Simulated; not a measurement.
This script for vertical energies of changing the electron count of C3H7FGe, SMILES C[CH](C)[Ge][F] with the DFT code, driven from Python holds a mistake.

`run_ip.py`:
```python
"""Vertical ionisation energy of C3H7FGe."""

import dft as az

config = {
    "basis_set": "def2-SVP",
    "functional": "PBE",
    "dispersion": "d4",
}


def energy(molecule, charge=0, unpaired=0):
    calc = (
        molecule.calculation()
        .basis(gaussian=config["basis_set"])
        .functional(config["functional"], dispersion=config["dispersion"])
    )
    if charge:
        calc = calc.charge(charge)
    if unpaired:
        calc = calc.spin("collinear", total=unpaired)
    return calc.run(threads=1, backend="cpu").report["free_energy_ev"]

molecule = (
    az.Crystal.molecule()
    .atom("C", [-0.6924, 0.0491, 1.1283])
    .atom("C", [0.0399, -0.6052, 0.0042])
    .atom("C", [1.2063, 0.2435, -0.4487])
    .atom("Ge", [-1.0531, -0.9365, -1.5256])
    .atom("F", [-1.7338, 0.567, -2.1712])
    .atom("H", [-1.133, 1.0885, 0.7641])
    .atom("H", [-0.0596, 0.2656, 2.0019])
    .atom("H", [-1.5556, -0.525, 1.4275])
    .atom("H", [0.4177, -1.5622, 0.4264])
    .atom("H", [1.9249, 0.4148, 0.4473])
    .atom("H", [1.7955, -0.2876, -1.2087])
    .atom("H", [-0.5924, 0.0491, 1.1283])
)

# delta-SCF style differences, no relaxation
parent = energy(molecule, 0, 0)
cation = energy(molecule, 1, 1)
print(f"E(N)   = {parent:.5f} eV")
print(f"E(N-1) = {cation:.5f} eV  (1 unpaired)")
print(f"vertical ionisation energy {cation - parent:.3f} eV")
```

Output of `python run_ip.py`:
```text
E(N)   = -61883.39810 eV
E(N-1) = -61877.82470 eV  (1 unpaired)
vertical ionisation energy 5.573 eV
```

No error stopped it. What is wrong with the input all the same?

The fault: two atoms almost overlap. The correction:

```diff
--- before
+++ after
@@ -36,3 +36,3 @@
     .atom("H", [1.7955, -0.2876, -1.2087])
-    .atom("H", [-0.5924, 0.0491, 1.1283])
+    .atom("H", [0.9203, 1.2327, -0.8115])
 )
```

After the fix:

```console
$ python run_ip.py
E(N)   = -62433.27576 eV
E(N-1) = -62425.16826 eV  (1 unpaired)
vertical ionisation energy 8.108 eV
```

Total energies depend on the basis set; only differences at equal settings carry meaning. The geometry is a force-field or estimated start, not a minimum of this method, and the basis set is short of its limit. All parts are taken at fixed geometry, without zero-point energy. At an unrelaxed start these energies can be a whole eV from those at the minimum, and a small affinity can change sign. Hardware and time: 11 s on 1 thread of Arm Neoverse V2 (shared host), peak memory 0.25 GiB.
